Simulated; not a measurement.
# Si3Ge2C5: a trial structure relaxed, part 3 of 3

The task: take a trial cell of Si3Ge2C5 to zero force and stress.

DFT PBE, scalar-relativistic, plane waves, PAW. Earlier steps stand in the parts before.

## (4) Relaxation on the finer mesh

The end of the coarse run is made exact in the group found at a tolerance of 0.06 Å and reduced to its primitive cell.

input.yaml reads:

```yaml
crystal:
  lattice:
    - [3.1590406445, 0.0, 0.0]
    - [-1.5795203222, 2.7358094497, 0.0]
    - [0.0, 0.0, 12.9390698554]
  atoms:
    - { symbol: Si, position: [0.0, 0.0, 0.3978553935] }
    - { symbol: Si, position: [0.0, 0.0, 0.8000768241] }
    - { symbol: Si, position: [0.6666666667, 0.3333333333, 0.2031872503] }
    - { symbol: Ge, position: [0.3333333333, 0.6666666667, 0.0011024547] }
    - { symbol: Ge, position: [0.3333333333, 0.6666666667, 0.5979720578] }
    - { symbol: C, position: [0.0, 0.0, 0.9466379314] }
    - { symbol: C, position: [0.6666666667, 0.3333333333, 0.3502763358] }
    - { symbol: C, position: [0.3333333333, 0.6666666667, 0.1562482008] }
    - { symbol: C, position: [0.0, 0.0, 0.5434563886] }
    - { symbol: C, position: [0.3333333333, 0.6666666667, 0.7531871229] }
basis:
  ecutwfc: 420
kpoints:
  mp_grid: { grid: [12, 12, 2] }
hamiltonian:
  xc: pbe
scf:
  occupations: { method: gaussian, width: 0.02 }
output:
  forces: true
  stress: true
  eigenvalues: true
relax:
  adjacent_minimum: "off"
  f_tol: 0.01
  max_steps: 80
  cell: { stress_tol: 0.05 }
```

Command:

```
> dft run input.yaml --threads 1 --pin off --max-ram 2560MiB --backend cpu --events-out ev --progress --plain --runs-dir out
```

Output:

```text
Warning: RAYON_NUM_THREADS=1 ignored (pool sized by the plan → 1); use --threads N
Engine: dft, x86_64-unknown-linux-gnu
Pseudopotentials: kind: paw
Pseudopotential: Si, paw, valence charge 4, recommended cutoff 420 eV (normal), Si.paw
Pseudopotential: Ge, paw, valence charge 14, recommended cutoff 420 eV (normal), Ge.paw
Pseudopotential: C, paw, valence charge 4, recommended cutoff 420 eV (normal), C.paw
Functional definition: PBE
  parameter kappa = 0.804
  parameter beta = 0.06672455060314922
  exchange = pbe_x(kappa = kappa, mu = beta*pi^2/3)
  correlation = pbe_c(beta = beta)
Crystal: 10 atoms, lattice volume = 111.826 Å³
Basis set: ecut = 420 eV, 2179 PW (Γ), exchange–correlation on 48×48×180 points (8 copies of the dense FFT grid, shifted against one another)
Bands: 40, of which v1, the nominal top of the filled ones, is band 30 counted from 1 (29 counted from 0)
Symmetry: 6 space group operations
Space group: P3m1 (ITA 156), of the structure as read, at distance tolerance 4.8e-5 Å
k-points: 38 of 288 (time reversal used)
Non-local potential: Si, projectors of the file, l = 0: 2, l = 1: 2, l = 2: 2
Non-local potential: Ge, projectors of the file, l = 0: 2, l = 1: 2, l = 2: 3, l = 3: 1
Non-local potential: C, projectors of the file, l = 0: 2, l = 1: 2, l = 2: 1
PAW form: soft (Blöchl's): semilocal exchange-correlation on the pseudo side does not see the compensation charge
PAW one-centre angular grid: Si, 110 points (default); XC on 64 Gauss nodes
PAW one-centre angular grid: Ge, 590 points (default); XC on 64 Gauss nodes
PAW one-centre angular grid: C, 110 points (default); XC on 64 Gauss nodes
Initial density: superposition of atomic densities (neutral atoms: chi_scale 0, normalization atom), corrected by the library's trained network
Initial wavefunctions: pseudopotential atomic-orbital guess
Functional: x = pbe(κ = 0.804, μ = 0.2195149727645171), c = pbe(β = 0.06672455060314922)
SCF iter   1: F=—  HF=-11751.397810 eV  |F-HF|=—  |Δ(HF+E_count)|=         —  Δρ=3.56e-3  dr2=3.60e-2  ethr=1.77e-3  ⟨swp⟩=6.4  Hψ=6770  notcnv=0  defer=5
preconditioner: auto → Resta (q_TF=auto, 2.459 Å⁻¹)  ε∞=3.4  [insulator: Δε(μ)=1.616 eV  Ē_g=17.533 eV  σ=0.020 eV  W_gap=1.00  n_scr=28 (ndim 8)  ℏωp=27.2 eV  f_vac=0.000  D(μ)=0.00/eV (n_scr^D=0)  ε∞_Penn≈3.4]
SCF iter   2: F=—  HF=-11751.390455 eV  |F-HF|=—  |Δ(HF+E_count)|=   7.36e-3  Δρ=1.76e-3  dr2=5.91e-3  ethr=6.00e-5  ⟨swp⟩=3.4  Hψ=3208  notcnv=0  defer=141
SCF iter   3: F=—  HF=-11751.389228 eV  |F-HF|=—  |Δ(HF+E_count)|=   1.23e-3  Δρ=5.59e-4  dr2=6.94e-4  ethr=9.85e-6  ⟨swp⟩=2.0  Hψ=2757  notcnv=0  defer=141
SCF iter   4: F=—  HF=-11751.388929 eV  |F-HF|=—  |Δ(HF+E_count)|=   2.99e-4  Δρ=2.65e-4  dr2=1.09e-4  ethr=1.16e-6  ⟨swp⟩=2.0  Hψ=2519  notcnv=0  defer=141
SCF iter   5: F=—  HF=-11751.388911 eV  |F-HF|=—  |Δ(HF+E_count)|=   1.84e-5  Δρ=5.72e-5  dr2=4.04e-6  ethr=1.82e-7  ⟨swp⟩=2.0  Hψ=2500  notcnv=0  defer=141
SCF iter   6: F=—  HF=-11751.388971 eV  |F-HF|=—  |Δ(HF+E_count)|=   6.05e-5  Δρ=1.08e-5  dr2=1.17e-7  ethr=6.74e-9  ⟨swp⟩=2.0  Hψ=2520  notcnv=0  defer=141
SCF iter   7: F=-11751.388971 eV  HF=-11751.388971 eV  |F-HF|=6.89e-10  |Δ(HF+E_count)|=   6.83e-8  Δρ=2.34e-6  dr2=4.85e-9  ethr=1.67e-10  ⟨swp⟩=9.9  Hψ=6508  notcnv=0
SCF 1 converged in 7 iterations: F = -11751.388971 eV  dr2 = 4.85e-9
relax step   1: F+E_penalty+E_count = -11751.38897137 eV  Δ(F+E_penalty+E_count) = +0.000e0 eV  max|allowed force component| = 3.356e-2 eV/Å  Δτ_max = 0.0000 Å  P = -0.190 GPa  Ω = 111.826 Å³  (7 SCF iters, dr2 threshold 1.00e-7 eV, accepted)
Crystal: 10 atoms, lattice volume = 111.762 Å³
Initial density: handed on by an earlier stage of this run
Initial wavefunctions: those handed on with the density
iter 1 solved again at ethr=8.45e-8 eV; its pass at ethr=3.10e-3 eV (dr2=5.07e-5 eV) is discarded
SCF iter   1: F=—  HF=-11751.389147 eV  |F-HF|=—  |Δ(HF+E_count)|=         —  Δρ=2.20e-4  dr2=4.98e-5  ethr=8.45e-8  ⟨swp⟩=2.8  Hψ=6353  notcnv=0
preconditioner: auto → Resta (q_TF=auto, 2.460 Å⁻¹)  ε∞=3.4  [insulator: Δε(μ)=1.593 eV  Ē_g=17.508 eV  σ=0.020 eV  W_gap=1.00  n_scr=28 (ndim 8)  ℏωp=27.2 eV  f_vac=0.000  D(μ)=0.00/eV (n_scr^D=0)  ε∞_Penn≈3.4]
SCF iter   2: F=—  HF=-11751.389192 eV  |F-HF|=—  |Δ(HF+E_count)|=   4.50e-5  Δρ=1.06e-4  dr2=1.22e-5  ethr=8.30e-8  ⟨swp⟩=2.3  Hψ=2238  notcnv=0
SCF iter   3: F=—  HF=-11751.389189 eV  |F-HF|=—  |Δ(HF+E_count)|=   2.79e-6  Δρ=1.93e-5  dr2=6.57e-7  ethr=2.03e-8  ⟨swp⟩=2.1  Hψ=2026  notcnv=0
iter 4 did not close the SCF: its close was put off for the readings that it lacked (scf_convergence_deferred on its scf_iter line)
SCF iter   4: F=-11751.389189 eV  HF=-11751.389189 eV  |F-HF|=7.09e-9  |Δ(HF+E_count)|=   4.46e-8  Δρ=3.25e-6  dr2=1.05e-8  ethr=1.09e-9  ⟨swp⟩=2.4  Hψ=2262  notcnv=0
iter 5 did not close the SCF: its close was put off for the readings that it lacked (scf_convergence_deferred on its scf_iter line)
SCF iter   5: F=-11751.389189 eV  HF=-11751.389189 eV  |F-HF|=3.48e-9  |Δ(HF+E_count)|=   1.38e-9  Δρ=1.55e-6  dr2=1.69e-9  ethr=1.75e-11  ⟨swp⟩=2.0  Hψ=2660  notcnv=0
SCF iter   6: F=-11751.389189 eV  HF=-11751.389189 eV  |F-HF|=1.49e-10  |Δ(HF+E_count)|=   1.22e-9  Δρ=4.54e-7  dr2=1.95e-10  ethr=2.82e-12  ⟨swp⟩=3.4  Hψ=5331  notcnv=0
SCF 2 converged in 6 iterations: F = -11751.389189 eV  dr2 = 1.95e-10
relax step   2: F+E_penalty+E_count = -11751.38918898 eV  Δ(F+E_penalty+E_count) = -2.176e-4 eV  max|allowed force component| = 9.845e-3 eV/Å  Δτ_max = 0.0016 Å  P = -0.077 GPa  Ω = 111.762 Å³  energy of the carried Pulay correction = +1.113e-4 eV  (6 SCF iters, dr2 threshold 1.16e-7 eV, accepted)
Crystal: 10 atoms, lattice volume = 111.721 Å³
iter 1 solved again at ethr=2.56e-8 eV; its pass at ethr=3.10e-3 eV (dr2=1.54e-5 eV) is discarded
SCF iter   1: F=—  HF=-11751.389224 eV  |F-HF|=—  |Δ(HF+E_count)|=         —  Δρ=9.76e-5  dr2=1.55e-5  ethr=2.56e-8  ⟨swp⟩=1.8  Hψ=5716  notcnv=0
preconditioner: auto → Resta (q_TF=auto, 2.460 Å⁻¹)  ε∞=3.4  [insulator: Δε(μ)=1.590 eV  Ē_g=17.510 eV  σ=0.020 eV  W_gap=1.00  n_scr=28 (ndim 8)  ℏωp=27.2 eV  f_vac=0.000  D(μ)=0.00/eV (n_scr^D=0)  ε∞_Penn≈3.4]
SCF iter   2: F=—  HF=-11751.389277 eV  |F-HF|=—  |Δ(HF+E_count)|=   5.24e-5  Δρ=3.86e-5  dr2=2.44e-6  ethr=2.56e-8  ⟨swp⟩=2.5  Hψ=2096  notcnv=0
SCF iter   3: F=—  HF=-11751.389276 eV  |F-HF|=—  |Δ(HF+E_count)|=   5.79e-7  Δρ=7.33e-6  dr2=6.43e-8  ethr=4.07e-9  ⟨swp⟩=2.0  Hψ=2051  notcnv=0
iter 4 did not close the SCF: its close was put off for the readings that it lacked (scf_convergence_deferred on its scf_iter line)
SCF iter   4: F=-11751.389276 eV  HF=-11751.389276 eV  |F-HF|=2.44e-9  |Δ(HF+E_count)|=   1.18e-8  Δρ=1.88e-6  dr2=4.00e-9  ethr=1.07e-10  ⟨swp⟩=2.2  Hψ=2486  notcnv=0
iter 5 did not close the SCF: its close was put off for the readings that it lacked (scf_convergence_deferred on its scf_iter line)
SCF iter   5: F=-11751.389276 eV  HF=-11751.389276 eV  |F-HF|=3.44e-10  |Δ(HF+E_count)|=  2.76e-10  Δρ=7.23e-7  dr2=4.45e-10  ethr=6.67e-12  ⟨swp⟩=2.0  Hψ=2660  notcnv=0
SCF iter   6: F=-11751.389276 eV  HF=-11751.389276 eV  |F-HF|=6.18e-11  |Δ(HF+E_count)|=  2.91e-11  Δρ=2.51e-7  dr2=5.15e-11  ethr=1.00e-12  ⟨swp⟩=3.0  Hψ=4964  notcnv=0
SCF 3 converged in 6 iterations: F = -11751.389276 eV  dr2 = 5.15e-11
relax step   3: F+E_penalty+E_count = -11751.38927593 eV  Δ(F+E_penalty+E_count) = -8.696e-5 eV  max|allowed force component| = 2.304e-3 eV/Å  Δτ_max = 0.0004 Å  P = -0.005 GPa  Ω = 111.721 Å³  energy of the carried Pulay correction = +1.816e-4 eV  (6 SCF iters, dr2 threshold 2.50e-8 eV, accepted)
Initial wavefunctions: pseudopotential atomic-orbital guess (no wavefunctions were taken with the density)
iter 1 solved again at ethr=4.91e-7 eV; its pass at ethr=3.10e-3 eV (dr2=2.94e-4 eV) is discarded
SCF iter   1: F=—  HF=-11751.389100 eV  |F-HF|=—  |Δ(HF+E_count)|=         —  Δρ=5.57e-6  dr2=2.09e-8  ethr=4.91e-7  ⟨swp⟩=2.9  Hψ=10312  notcnv=0
eigensolver tolerance schedule: the retry pair's looser diagonalisation over-reported the residual by 14083.98 of it (diagonalisation noise at an unbounded share of the residual, at the tolerance the schedule requests for it); recorded, not acted on — ethr = c·dr2/N_el stays at c = 1.0e-1
preconditioner: auto → Resta (q_TF=auto, 2.460 Å⁻¹)  ε∞=3.4  [insulator: Δε(μ)=1.589 eV  Ē_g=17.510 eV  σ=0.020 eV  W_gap=1.00  n_scr=28 (ndim 8)  ℏωp=27.2 eV  f_vac=0.000  D(μ)=0.00/eV (n_scr^D=0)  ε∞_Penn≈3.4]
SCF iter   2: F=—  HF=-11751.389158 eV  |F-HF|=—  |Δ(HF+E_count)|=   5.77e-5  Δρ=2.75e-6  dr2=5.57e-9  ethr=3.48e-11  ⟨swp⟩=3.8  Hψ=3685  notcnv=0
SCF iter   3: F=—  HF=-11751.389158 eV  |F-HF|=—  |Δ(HF+E_count)|=  3.44e-10  Δρ=1.82e-6  dr2=2.04e-9  ethr=9.28e-12  ⟨swp⟩=1.1  Hψ=1549  notcnv=0
iter 4 did not close the SCF: its close was put off for the readings that it lacked (scf_convergence_deferred on its scf_iter line)
SCF iter   4: F=-11751.389158 eV  HF=-11751.389158 eV  |F-HF|=9.09e-12  |Δ(HF+E_count)|=  3.71e-10  Δρ=3.03e-7  dr2=3.37e-11  ethr=3.40e-12  ⟨swp⟩=2.0  Hψ=2034  notcnv=0
iter 5 did not close the SCF: its close was put off for the readings that it lacked (scf_convergence_deferred on its scf_iter line)
SCF iter   5: F=-11751.389158 eV  HF=-11751.389158 eV  |F-HF|=2.55e-11  |Δ(HF+E_count)|=  2.36e-11  Δρ=1.91e-7  dr2=3.23e-11  ethr=1.00e-12  ⟨swp⟩=2.0  Hψ=2628  notcnv=0
SCF iter   6: F=-11751.389158 eV  HF=-11751.389158 eV  |F-HF|=1.82e-12  |Δ(HF+E_count)|=  1.09e-11  Δρ=9.91e-8  dr2=8.56e-12  ethr=1.00e-12  ⟨swp⟩=2.1  Hψ=4268  notcnv=0
SCF 4 converged in 6 iterations: F = -11751.389158 eV  dr2 = 8.56e-12
relax step   4: F+E_penalty+E_count = -11751.38915810 eV  Δ(F+E_penalty+E_count) = +1.178e-4 eV  max|allowed force component| = 2.324e-3 eV/Å  Δτ_max = 0.0000 Å  P = -0.007 GPa  Ω = 111.721 Å³  stress off target by 1.24e-2 GPa  SCF on the basis re-selected at this cell (its energy is not comparable with the rows above)  (6 SCF iters)
basis re-selected at this cell: Δ(F+E_penalty+E_count) = +1.178e-4 eV, ΔP = -0.002 GPa vs the last step (what re-selecting the basis moved, of the pressure what is left beyond the Pulay correction that the steps carried, after the strain that the cell walked since its last selection, with what the two solves' SCF thresholds leave and, on support functions, any second-order correction that the steps lacked; it is no measure of the basis error at this ecutwfc). This SCF's stress stands 1.24e-2 GPa from its target on what of the cell is left free (relax.cell.stress_tol is 5.00e-2 GPa) and its largest allowed force component is 2.32e-3 eV/Å (relax.f_tol is 1.00e-2 eV/Å): within both
SCF converged after 6 iterations
Free energy (F): -11751.389158 eV
Harris-Foulkes:  -11751.389158 eV  (|F-HF|=1.82e-12)
Internal energy: -11751.389158 eV  (E = F + TS)
E sigma→0 (E₀):  -11751.389158 eV
Fermi energy:    10.993413 eV
--- Per-component energies (eV) ---
  E_band       = -114.928354
  E_kinetic    = 805.179733
  E_local      = -6206.412222  (includes V_loc(G=0)·N_el)
  E_nonlocal   = 1051.099272
  E_hartree    = 2742.983302
  E_xc         = -562.867564
  E_vxc        = -575.701275  (∫ρ·V_xc dr)
  E_paw        = -6079.054694  (= ΣΔE_a)
  E_vpaw       = -675.061028  (= ΣTr[D̂ρ^β])
  E_aug_tail   = 0.000532  (compensation charges beyond the density's cutoff)
  E_ewald      = -3502.317516
  E_smearing   = -0.000000  (= −TS)
  E_closure    = -0.000000  (closes the sum)
  Σ components = -11751.389158   (vs F -11751.389158, Δ=0.00e0)
--- Forces (eV/Å), atoms counted from 1 ---
  atom   1  Si    -0.00000000    -0.00000000    -0.00079538
  atom   2  Si     0.00000000     0.00000000     0.00024605
  atom   3  Si    -0.00000000    -0.00000000     0.00196631
  atom   4  Ge    -0.00000000    -0.00000000    -0.00096202
  atom   5  Ge    -0.00000000    -0.00000000    -0.00130855
  atom   6  C      0.00000000     0.00000000    -0.00207879
  atom   7  C      0.00000000     0.00000000    -0.00028884
  atom   8  C      0.00000000     0.00000000    -0.00129447
  atom   9  C      0.00000000     0.00000000     0.00219327
  atom  10  C     -0.00000000    -0.00000000     0.00232441
  max |Σ_I F_I| component: 1.99e-6 eV/Å
--- Stress (GPa, compression-positive) ---
       -0.012445      -0.000000       0.000000
       -0.000000      -0.012445      -0.000000
        0.000000      -0.000000       0.003210
  P = ⅓ Tr σ = -0.0072 GPa (-0.072 kbar)
--- Band table (eV; the first three rows and the last of 38) ---
  k-point 0: bands = ["-13.8911", "-13.8748", "-13.8748", "-13.8060", "-13.7913", "-13.7913", "-13.7863", "-13.7863", "-13.7044", "-13.7044", "-5.3627", "-4.7321", "-4.4783", "-2.6562", "-2.4998", "2.3509", "2.5069", "6.6118", "6.9123", "8.7850", "8.7850", "8.8513", "8.8513", "9.3488", "9.3488", "9.8234", "9.8234", "9.9625", "10.1991", "10.1991", "14.1571", "14.6008", "14.9795", "15.2658", "15.4147", "16.4786", "16.4786", "16.8173", "16.9456", "16.9456"]
  k-point 1: bands = ["-13.8911", "-13.8748", "-13.8748", "-13.8060", "-13.7913", "-13.7913", "-13.7863", "-13.7863", "-13.7044", "-13.7044", "-5.2219", "-5.1263", "-3.8315", "-3.5524", "-1.8783", "1.4141", "4.2781", "4.6364", "8.7311", "8.7311", "8.8644", "8.9421", "8.9637", "8.9637", "9.2388", "9.2388", "9.9401", "9.9401", "10.1343", "10.1343", "14.1753", "14.7880", "14.8918", "15.3835", "15.5071", "16.5249", "16.5249", "16.6574", "16.8094", "16.9164"]
  k-point 2: bands = ["-13.8905", "-13.8739", "-13.8705", "-13.8049", "-13.7935", "-13.7912", "-13.7860", "-13.7822", "-13.7066", "-13.7042", "-5.2454", "-4.6147", "-4.3658", "-2.5491", "-2.3951", "2.4368", "2.5953", "6.5935", "6.9040", "8.0959", "8.2912", "8.5296", "8.7359", "8.7890", "9.1631", "9.3416", "9.5996", "9.7428", "9.9150", "10.0745", "14.5647", "14.9469", "15.2603", "15.5602", "15.7656", "16.1253", "16.5328", "16.6186", "16.7269", "16.9176"]
  k-point 37: bands = ["-13.8894", "-13.8445", "-13.8328", "-13.8019", "-13.8016", "-13.7957", "-13.7591", "-13.7478", "-13.7128", "-13.7067", "-0.9561", "-0.8622", "-0.7815", "-0.7789", "-0.6000", "1.9048", "2.4440", "2.5978", "2.7521", "3.0395", "4.0301", "4.5936", "4.8422", "4.9993", "5.9710", "6.4391", "6.4859", "7.3163", "7.7719", "8.1029", "13.5530", "13.6194", "14.0744", "14.6823", "16.3647", "16.5834", "17.3671", "17.3686", "18.2769", "18.7709"]
--- Relaxed structure (3 steps of the walk, 3 accepted, 1 SCFs on fresh bases) ---
  F+E_penalty+E_count = -11751.38915810 eV   max|allowed force component| = 2.324e-3 eV/Å   (the final SCF, on the basis selected at the relaxed cell)
  cell:  # Å, volume = 111.7213 Å³
    - [3.157905233691871, -2.8857109060404133e-11, -1.6722575854676712e-19]
    - [-1.5789526168209447, 2.734826155135424, 8.361287927284409e-20]
    - [-6.849376171325323e-19, 3.722777849359547e-30, 12.936209270369092]
  atoms:
    - { symbol: Si, position: [-1.4843555455069136e-17, -3.330669073907798e-17, 0.3977467419802187] }
    - { symbol: Si, position: [-1.4760136516401522e-17, -3.330669073907763e-17, 0.8001915139768706] }
    - { symbol: Si, position: [0.6666666666666669, 0.3333333333333333, 0.20314316762366952] }
    - { symbol: Ge, position: [0.3333333333333333, 0.6666666666666666, 0.0012171391341020818] }
    - { symbol: Ge, position: [0.3333333333333333, 0.6666666666666666, 0.5979191698128911] }
    - { symbol: C, position: [-1.4785999511335017e-17, -3.3306690739077734e-17, 0.9466833770800214] }
    - { symbol: C, position: [0.6666666666666669, 0.3333333333333333, 0.3502170015821328] }
    - { symbol: C, position: [0.3333333333333333, 0.6666666666666666, 0.15627621621349735] }
    - { symbol: C, position: [-1.4823844152580163e-17, -3.3306690739077894e-17, 0.5434005110653356] }
    - { symbol: C, position: [0.3333333333333333, 0.6666666666666666, 0.7532051214312615] }
```

Run time: 1.9 min. Hardware: 1 thread of Intel Xeon at 2.50GHz (Skylake/Cascade Lake), shared host; peak memory 0.46 GiB.

The steps of the relaxation:

```
step  E - E(step 1) (eV/cell)  largest force component (eV/Å)  pressure (GPa)  volume (Å³)
   1                   0.0000                          0.0336           -0.19       111.83
   2                  -0.0002                          0.0098           -0.08       111.76
   3                  -0.0003                          0.0023            0.00       111.72
   4                  -0.0002                          0.0023           -0.01       111.72
```

Step 1 is the start. Step 4 repeats the geometry before it on a plane-wave basis chosen anew for that cell, so its energy need not be comparable with the rows above.

|  | before | after | change |
| --- | --- | --- | --- |
| a (Å) | 3.159 | 3.158 | 0.0 % |
| b (Å) | 3.159 | 3.158 | 0.0 % |
| c (Å) | 12.939 | 12.936 | 0.0 % |
| volume (Å³/atom) | 11.18 | 11.17 | -0.1 % |
| shortest distance (Å) | 1.884 | 1.884 | 0.0 % |
| space group (0.01 Å) | P3m1 | P3m1 | same |

Forces and stress were held to the start's 6 operations: a distortion of lower symmetry was not tested.

## (5) The same system, input altered

input.yaml reads:

```yaml
crystal:
  lattice:
    - [3.1579052337, 0.0, 0.0]
    - [-1.5789526168, 2.7348261551, 0.0]
    - [0.0, 0.0, 12.9362092704]
  atoms:
    - { symbol: Si, position: [0.0, 0.0, 0.397746742] }
    - { symbol: Si, position: [0.0, 0.0, 0.800191514] }
    - { symbol: Si, position: [0.6666666667, 0.3333333333, 0.2031431676] }
    - { symbol: Ge, position: [0.3333333333, 0.6666666667, 0.0012171391] }
    - { symbol: Ge, position: [0.3333333333, 0.6666666667, 0.5979191698] }
    - { symbol: C, position: [0.0, 0.0, 0.9466833771] }
    - { symbol: C, position: [0.6666666667, 0.3333333333, 0.3502170016] }
    - { symbol: C, position: [0.3333333333, 0.6666666667, 0.1562762162] }
    - { symbol: C, position: [0.0, 0.0, 0.5434005111] }
    - { symbol: C, position: [0.3333333333, 0.6666666667, 0.7532051214] }
basis:
  ecutwfc: 420
kpoints:
  mp_grid: { grid: [12, 11, 3] }
hamiltonian:
  xc: pbe
scf:
  occupations: { method: gaussian, width: 0.02 }
  max_iter: 100
output:
  forces: true
  eigenvalues: true
  stress: true
```

Command:

```
> dft run input.yaml --threads 1 --pin off --max-ram 2560MiB --backend cpu --events-out ev --progress --plain --runs-dir out
```

Output, shortened:

```text
Warning: crystal.symmetry: narrowed to the stabiliser of the k-point mesh — unitary ops 6 → 1; excluded 5 operations that carry a point of the 12×11×3 mesh (shift [0, 0, 0]) off the mesh (the run samples exactly the mesh kpoints.mp_grid names, as under crystal.symmetry.detect: false, and [...]
Warning: RAYON_NUM_THREADS=1 ignored (pool sized by the plan → 1); use --threads N
[...]
[... 3 set-up lines as earlier in the session ...]
[...]
  atom   2  Si     0.00000750    -0.00000318     0.00011549
  atom   3  Si    -0.00000560     0.00000688     0.00168123
  atom   4  Ge     0.00001450     0.00000711    -0.00109924
  atom   5  Ge     0.00001139     0.00000133    -0.00123163
  atom   6  C      0.00000192    -0.00000513    -0.00200796
  atom   7  C      0.00000664    -0.00000275    -0.00006250
  atom   8  C      0.00000369    -0.00000908    -0.00110815
[...]
--- Stress (GPa, compression-positive) ---
       -0.012468      -0.000666      -0.000039
       -0.000666      -0.011694      -0.000010
       -0.000039      -0.000009       0.005546
  P = ⅓ Tr σ = -0.0062 GPa (-0.062 kbar)
--- Band table (eV; the first three rows and the last of 199) ---
[...]
```

Wall time 2.3 min (1 thread of Intel Xeon at 2.50GHz (Skylake/Cascade Lake), shared host); peak memory 0.86 GiB.

## (6) A look at that input

The run converged and reported no error, with warnings (symmetry narrowed by mesh). Its log warns: «crystal.symmetry: narrowed to the stabiliser of the k-point mesh — unitary ops 6 → 1; excluded 5 operations that carry a point of the 12×11×3 mesh (shift [0, 0 ...»

Look at the input: kpoints.mp_grid.grid is [12, 11, 3]. The risk: uneven k-mesh. Here it did no harm, as the sound run's energy shows (within 1 meV an atom).

The way back: set kpoints.mp_grid.grid to [12, 12, 2].

| run | ending | energy change | pressure (GPa) | gap (eV) | force (eV/Å) | cycles | time |
| --- | --- | --- | --- | --- | --- | --- | --- |
| step 4 | converged | 0 | 0.0 | 1.59 | 0.00 | - | 1.9 min |
| altered | converged | 0.0 meV/atom | 0.0 | 1.64 | 0.00 | 7 | 2.3 min |

Changing the k-point mesh moves the energy by 0.0 meV/atom, and the gap on the mesh goes from 1.59 to 1.64 eV. Sampling errors of the energy have no fixed sign. A gap read on a mesh depends on which points the mesh holds, and a coarse mesh shifts the density too.

## (7) What came out

This closing draws on all 3 parts. Changes of volume or cell count from the first structure of part 1.

```
                              quantity                                                                        value
symmetry at the end (tolerance 0.02 Å)                                                   space group P3m1 (No. 156)
                     conventional cell  a = 3.158 Å, b = 3.158 Å, c = 12.936 Å, α = 90.00°, β = 90.00°, γ = 120.00°
                                volume                                                                11.17 Å³/atom
              energy over the elements                                                                +0.07 eV/atom
                       gap on the mesh                                                                      1.59 eV
```

The space group P3m1 (No. 156) is kept, and the volume per atom shrinks by 24.6 % from the first guess. The formation energy is positive, so the separate elements lie lower. No finished test with a distortion of lower symmetry is shown, so the end may be a saddle point.
